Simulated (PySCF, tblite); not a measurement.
# C3H9AsSi: geometry, infrared bands and NMR shifts

Aim: predict the infrared bands and NMR shifts of C3H9AsSi (`C/C=C/[SiH2][AsH2]`).

Computed with tblite 0.8.0 and PySCF 2.14.0, with density-fitted response routines of our own, on a single molecule in the gas phase. Atoms count from 0, in the outputs and in this text.

## Step 1: The molecule as given

14 atoms, charge 0, multiplicity 1; geometry from: force field or distance geometry start.

Bonds of the start (Å): C0–C1 1.48, C1–C2 1.35, C2–Si3 1.83, Si3–As4 2.31, C0–H5 1.11, C0–H6 1.11, C0–H7 1.11, C1–H8 1.10, C2–H9 1.09, Si3–H10 1.48, Si3–H11 1.47, As4–H12 1.57, As4–H13 1.56.

## Step 2: Geometry optimisation with GFN2-xTB

What the job is given:

```
{"job": {"kind": "relax", "xc": "GFN2-xTB", "basis": "xTB"}, "charge": 0, "multiplicity": 1}
C     -2.172800    -0.245100    -0.833500
C     -0.837600    -0.453600    -0.229500
C     -0.272500     0.464600     0.575000
Si     1.381400     0.214200     1.321800
As     2.988300     0.039000    -0.329500
H     -2.462600    -1.123100    -1.452700
H     -2.942400    -0.106400    -0.039200
H     -2.156800     0.664100    -1.476400
H     -0.300300    -1.388400    -0.426300
H     -0.812900     1.391600     0.792600
H      1.367100    -1.028400     2.129100
H      1.699600     1.347000     2.198500
H      2.363300     1.239400    -1.118000
H      2.157400    -1.015300    -1.133900
```

On the command line:

```console
> OMP_NUM_THREADS=1 python probes_run.py task.json out
```

The driver reads the jobs from task.json and runs them one after another.

The program printed:

```text
step      E/eV     max force
  0    -409.81313    1.463
  1    -409.88494    1.059
  2    -409.92072    0.509
  3    -409.94018    0.259
  4    -409.94902    0.331
  5    -409.95693    0.322
  6    -409.96211    0.204
  7    -409.96501    0.116
  8    -409.96654    0.094
  9    -409.96774    0.090
 10    -409.96890    0.100
 11    -409.97001    0.078
 12    -409.97081    0.069
 13    -409.97141    0.070
 14    -409.97206    0.088
 15    -409.97281    0.090
 16    -409.97343    0.060
 17    -409.97378    0.035
 18    -409.97400    0.039
 19    -409.97419    0.048
 20    -409.97437    0.039
 21    -409.97451    0.032
 22    -409.97464    0.039
 23    -409.97482    0.040
 24    -409.97506    0.044
 25    -409.97531    0.047
 26    -409.97551    0.038
 27    -409.97568    0.037
 28    -409.97584    0.042
 29    -409.97598    0.032
 30    -409.97607    0.028
 31    -409.97615    0.026
 32    -409.97626    0.040
 33    -409.97640    0.052
 34    -409.97656    0.045
 35    -409.97668    0.025
 36    -409.97678    0.027
 37    -409.97692    0.041
 38    -409.97714    0.065
 39    -409.97744    0.075
 40    -409.97772    0.055
 41    -409.97790    0.032
 42    -409.97803    0.030
 43    -409.97818    0.042
 44    -409.97843    0.059
 45    -409.97875    0.062
 46    -409.97906    0.049
 47    -409.97929    0.042
 48    -409.97950    0.045
 49    -409.97979    0.064
 50    -409.98017    0.063
 51    -409.98059    0.051
 52    -409.98097    0.047
 53    -409.98128    0.044
 54    -409.98158    0.058
 55    -409.98201    0.059
 56    -409.98275    0.083
 57    -409.98238    0.163
 58    -409.98485    0.118
 59    -409.98640    0.118
 60    -409.98225    0.375
 61    -409.98992    0.089
 62    -409.99182    0.101
 63    -409.99217    0.363
 64    -409.99837    0.107
 65    -410.00095    0.114
 66    -410.00160    0.383
 67    -410.00938    0.121
 68    -410.01207    0.118
 69    -410.01839    0.280
 70    -410.02201    0.153
 71    -410.02675    0.161
 72    -410.03293    0.145
 73    -410.03578    0.098
 74    -410.03695    0.089
 75    -410.03774    0.086
 76    -410.03837    0.068
 77    -410.03931    0.083
 78    -410.04060    0.092
 79    -410.04182    0.063
 80    -410.04251    0.052
 81    -410.04283    0.048
 82    -410.04311    0.050
 83    -410.04360    0.072
 84    -410.04454    0.101
 85    -410.04609    0.139
 86    -410.04806    0.140
 87    -410.04984    0.125
 88    -410.05109    0.135
 89    -410.05196    0.106
 90    -410.05260    0.072
 91    -410.05303    0.054
 92    -410.05321    0.023
 93    -410.05328    0.022
 94    -410.05336    0.022
 95    -410.05349    0.030
 96    -410.05367    0.035
 97    -410.05388    0.044
 98    -410.05414    0.056
 99    -410.05445    0.058
100    -410.05486    0.046
101    -410.05529    0.046
102    -410.05565    0.042
103    -410.05593    0.043
104    -410.05621    0.045
105    -410.05659    0.043
106    -410.05709    0.057
107    -410.05756    0.047
108    -410.05785    0.032
109    -410.05805    0.034
110    -410.05832    0.046
111    -410.05885    0.071
112    -410.05983    0.097
113    -410.06113    0.101
114    -410.06218    0.090
115    -410.06262    0.103
116    -410.06336    0.041
117    -410.06363    0.039
118    -410.06422    0.038
119    -410.06452    0.048
120    -410.06470    0.033
121    -410.06482    0.024
122    -410.06492    0.020
123    -410.06502    0.032
124    -410.06510    0.029
125    -410.06517    0.015
126    -410.06523    0.017
127    -410.06527    0.019
128    -410.06531    0.023
129    -410.06534    0.018
130    -410.06538    0.013
131    -410.06540    0.012
132    -410.06543    0.014
133    -410.06545    0.012
134    -410.06547    0.011
135    -410.06550    0.012
136    -410.06554    0.017
137    -410.06560    0.019
138    -410.06565    0.016
139    -410.06570    0.020
140    -410.06576    0.023
141    -410.06587    0.029
142    -410.06608    0.042
143    -410.06643    0.050
144    -410.06687    0.047
145    -410.06732    0.038
146    -410.06771    0.042
147    -410.06779    0.050
148    -410.06807    0.037
149    -410.06815    0.037
150    -410.06826    0.026
151    -410.06836    0.025
152    -410.06843    0.024
153    -410.06848    0.018
154    -410.06851    0.018
155    -410.06853    0.017
156    -410.06856    0.016
157    -410.06859    0.013
158    -410.06862    0.008
```

Along the way: (not every step is listed)

| step | energy from step 0 (eV) | largest force (eV/Å) |
| --- | --- | --- |
| 0 | 0.0000 | 1.4626 |
| 1 | -0.0718 | 1.0593 |
| 2 | -0.1076 | 0.5093 |
| 3 | -0.1270 | 0.2591 |
| 4 | -0.1359 | 0.3315 |
| 5 | -0.1438 | 0.3217 |
| 6 | -0.1490 | 0.2039 |
| 7 | -0.1519 | 0.1155 |
| 8 | -0.1534 | 0.0940 |
| 22 | -0.1615 | 0.0391 |
| 36 | -0.1637 | 0.0271 |
| 50 | -0.1670 | 0.0632 |
| 64 | -0.1852 | 0.1071 |
| 78 | -0.2275 | 0.0925 |
| 92 | -0.2401 | 0.0234 |
| 106 | -0.2440 | 0.0567 |
| 120 | -0.2516 | 0.0335 |
| 134 | -0.2523 | 0.0110 |
| 148 | -0.2549 | 0.0371 |
| 153 | -0.2554 | 0.0176 |
| 154 | -0.2554 | 0.0180 |
| 155 | -0.2554 | 0.0165 |
| 156 | -0.2554 | 0.0159 |
| 157 | -0.2555 | 0.0132 |
| 158 | -0.2555 | 0.0084 |

Close pairs (by a distance rule), those that changed most:

| bond | before (Å) | after (Å) | change (Å) |
| --- | --- | --- | --- |
| As4–H12 | 1.566 | 1.502 | -0.064 |
| As4–H13 | 1.565 | 1.502 | -0.063 |
| C2–Si3 | 1.832 | 1.884 | +0.053 |
| C0–H6 | 1.115 | 1.088 | -0.027 |
| C0–H7 | 1.114 | 1.090 | -0.023 |
| C0–H5 | 1.113 | 1.090 | -0.023 |
| C1–C2 | 1.345 | 1.325 | -0.020 |
| Si3–As4 | 2.311 | 2.329 | +0.018 |

The final coordinates are the input of the step that follows.

## Step 3: Harmonic vibrations with GFN2-xTB

What the job is given:

```
{"job": {"kind": "ir", "xc": "GFN2-xTB", "basis": "xTB"}, "charge": 0, "multiplicity": 1}
C     -2.195162    -0.161736    -0.891005
C     -0.776844    -0.083116    -0.436844
C     -0.375046     0.195314     0.794969
Si     1.425459     0.292709     1.342461
As     2.994179    -0.142925    -0.322612
H     -2.410252    -1.157950    -1.278301
H     -2.881297     0.054074    -0.074939
H     -2.370307     0.548481    -1.699385
H     -0.040346    -0.276351    -1.213639
H     -1.132702     0.383863     1.546918
H      1.605444    -0.663727     2.451394
H      1.646188     1.639976     1.902135
H      2.275154     0.712267    -1.326954
H      2.234854    -1.341351    -0.816363
```

The program printed:

```text
mode    cm-1     km/mol
  1      55.4      0.08
  2      91.1      0.43
  3     134.3      0.01
  4     164.5      0.48
  5     173.8      1.00
  6     243.1      4.57
  7     358.5      7.66
  8     386.9     44.37
  9     412.3      5.57
 10     567.6     11.21
 11     605.4    194.50
 12     681.7      2.47
 13     686.4     67.31
 14     698.1     18.47
 15     789.7    202.78
 16     792.8    287.82
 17     986.8     13.32
 18    1000.1     12.30
 19    1015.1    157.29
 20    1030.2      0.03
 21    1096.4     19.15
 22    1230.9      7.07
 23    1300.0      1.10
 24    1398.5      3.91
 25    1474.9      4.65
 26    1480.8     12.82
 27    1688.4     66.82
 28    1904.7    734.19
 29    1906.3    536.36
 30    2138.2    525.84
 31    2147.1    260.43
 32    2981.2     47.40
 33    2992.7     23.47
 34    3007.9     28.70
 35    3021.4     33.40
 36    3036.5     50.30
```

The strongest bands and the atoms that carry them (share of the mass-weighted mode):

| cm⁻¹ | km/mol | atoms |
| --- | --- | --- |
| 605 | 194.5 | H12 32 %, H13 30 %, H11 15 %, H10 14 % |
| 790 | 202.8 | C2 37 %, Si3 26 %, H9 10 % |
| 793 | 287.8 | H10 48 %, H11 48 % |
| 1015 | 157.3 | H12 49 %, H13 49 % |
| 1905 | 734.2 | H12 91 % |
| 1906 | 536.4 | H13 91 % |
| 2138 | 525.8 | H11 51 %, H10 45 % |
| 2147 | 260.4 | H10 52 %, H11 46 % |

## Step 4: NMR shieldings: PBE0/pcSseg-1

The job, as its differences from that of step 3:

```diff
@@ -1,2 +1,2 @@
-{"job": {"kind": "ir", "xc": "GFN2-xTB", "basis": "xTB"}, "charge": 0, "multiplicity": 1}
+{"job": {"kind": "nmr", "xc": "PBE0", "basis": "pcSseg-1"}, "charge": 0, "multiplicity": 1}
 C     -2.195162    -0.161736    -0.891005
```

Level: GIAO PBE0/pcSseg-1 NMR shielding, non-relativistic, gas phase.

The program printed:

```text
coarse grid: 51536 points
cycle   1  E = -2644.2358441129  dE = -5.752e-01  |g| = 7.384e-01  |ddm| = 3.350e+00
cycle   2  E = -2644.2327812455  dE =  3.063e-03  |g| = 5.759e-01  |ddm| = 7.112e-01
cycle   3  E = -2644.2772649051  dE = -4.448e-02  |g| = 1.174e-01  |ddm| = 5.105e-01
cycle   4  E = -2644.2802090083  dE = -2.944e-03  |g| = 4.483e-02  |ddm| = 1.550e-01
cycle   5  E = -2644.2807190404  dE = -5.100e-04  |g| = 1.149e-02  |ddm| = 4.551e-02
cycle   6  E = -2644.2807551606  dE = -3.612e-05  |g| = 1.795e-03  |ddm| = 1.281e-02
cycle   7  E = -2644.2807560436  dE = -8.830e-07  |g| = 6.274e-04  |ddm| = 2.568e-03
final grid: 106976 points
cycle   8  E = -2644.2807750825  dE = -2.372e-08  |g| = 6.833e-04  |ddm| = 1.983e-03
cycle   9  E = -2644.2807750481  dE =  3.441e-08  |g| = 7.836e-04  |ddm| = 1.284e-03
cycle  10  E = -2644.2807751971  dE = -1.490e-07  |g| = 8.720e-05  |ddm| = 6.597e-04
cycle  11  E = -2644.2807751991  dE = -1.932e-09  |g| = 1.264e-05  |ddm| = 7.748e-05
cycle  12  E = -2644.2807751991  dE = -3.638e-11  |g| = 2.924e-06  |ddm| = 1.822e-05
converged SCF energy = -2644.2807751991

GIAO shielding tensors (ppm)
atom      isotropic    diamagn.    paramagn.     s11        s22        s33       span
  0 C      160.440     247.456     -87.016    146.140    149.132    186.048     39.908
  1 C       30.307     257.615    -227.308    -94.677     25.486    160.113    254.790
  2 C       56.085     260.628    -204.543    -47.322     54.830    160.747    208.069
  3 Si     403.741     880.745    -477.004    340.288    419.382    451.553    111.265
  4 As    2028.223    2880.426    -852.202   1874.748   1957.491   2252.430    377.682
  5 H       29.619      28.605       1.015     25.875     27.722     35.261      9.386
  6 H       29.727      29.682       0.045     26.036     29.096     34.050      8.013
  7 H       29.625      28.607       1.018     25.856     27.761     35.257      9.402
  8 H       25.208      35.466     -10.257     21.815     21.842     31.968     10.153
  9 H       25.451      32.925      -7.474     24.046     24.140     28.167      4.121
 10 H       27.048      28.446      -1.397     22.837     25.369     32.940     10.103
 11 H       27.046      28.427      -1.381     22.836     25.368     32.935     10.100
 12 H       29.967      31.200      -1.234     23.040     24.508     42.352     19.312
 13 H       29.984      31.189      -1.205     23.077     24.502     42.372     19.296
```

Run time: 32 s. Hardware: 1 thread of Arm Neoverse N1, shared host; peak memory 0.81 GiB.

The references, computed at this level on geometries of the same kind, shield at (ppm): 1H TMS 31.72, 13C TMS 186.9, 29Si TMS 349.2, 75As AsH3 1989. Their shielding less the atom's gives the shift. The references are single molecules in the gas phase. Shifts against hydride references such as AlH4− lie on their own scale. Atoms listed in one row are averaged.

| atoms | environment | σ (ppm) | δ (ppm) |
| --- | --- | --- | --- |
| C1 | alkene CH | 30.3 | 156.6 |
| C2 | alkene CH | 56.1 | 130.8 |
| C0 | allylic methyl carbon | 160.4 | 26.5 |
| H8 | hydrogen on an alkene CH | 25.21 | 6.51 |
| H9 | hydrogen on an alkene CH | 25.45 | 6.27 |
| H10, H11 | hydrogen on a silicon bonded to C, As | 27.05 | 4.67 |
| H5, H6, H7 | hydrogen on an allylic methyl carbon | 29.66 | 2.06 |
| H12, H13 | hydrogen on an arsenic bonded to Si | 29.98 | 1.74 |
| Si3 | silicon bonded to C, As, 2 H | 403.7 | -54.6 |
| As4 | arsenic bonded to Si, 2 H | 2028 | -40 |

The run also stored atomic charges by several schemes (e):

| atoms | Mulliken | IAO | Hirshfeld | ESP fit |
| --- | --- | --- | --- | --- |
| C0 | -0.21 | -0.43 | -0.11 | -0.37 |
| C1 | -0.23 | -0.10 | -0.03 | 0.20 |
| C2 | -0.40 | -0.44 | -0.16 | -0.64 |
| Si3 | 0.64 | 0.55 | 0.26 | 0.52 |
| As4 | -0.37 | -0.04 | 0.04 | -0.26 |

Mayer bond orders: C0–C1 1.06, C1–C2 1.92, C2–Si3 0.91, Si3–As4 0.94.

## Step 5: What came out

| quantity | value |
| --- | --- |
| strongest single infrared mode (GFN2-xTB) | 1905 cm⁻¹, 734 km/mol |
| zero-point energy (GFN2-xTB) | 62.4 kcal/mol |
| 13C shifts against TMS (PBE0/pcSseg-1) | 156.6, 130.8, 26.5 ppm |
| 1H shifts against TMS (PBE0/pcSseg-1, means over atoms taken as alike) | 6.51, 6.27, 4.67, 2.06, 1.74 ppm |
| 29Si shifts against TMS (PBE0/pcSseg-1) | -54.6 ppm |
| 75As shifts against AsH3 (PBE0/pcSseg-1) | -40 ppm |

In words: Over 158 steps the energy fell by 0.255 eV; of the close pairs, As4–H12 changed most, 1.566 to 1.502 Å. All 36 modes are real, so the xTB geometry is a minimum. GFN2-xTB is a fitted tight-binding method: band positions and strengths are rough. Its intensities can rank the bands wrongly. At PBE0/pcSseg-1: The largest span, 378 ppm, is at As4, where the paramagnetic term is -852 ppm. Spin-orbit coupling is left out, which matters for shieldings and couplings at and beside the heavy atoms.
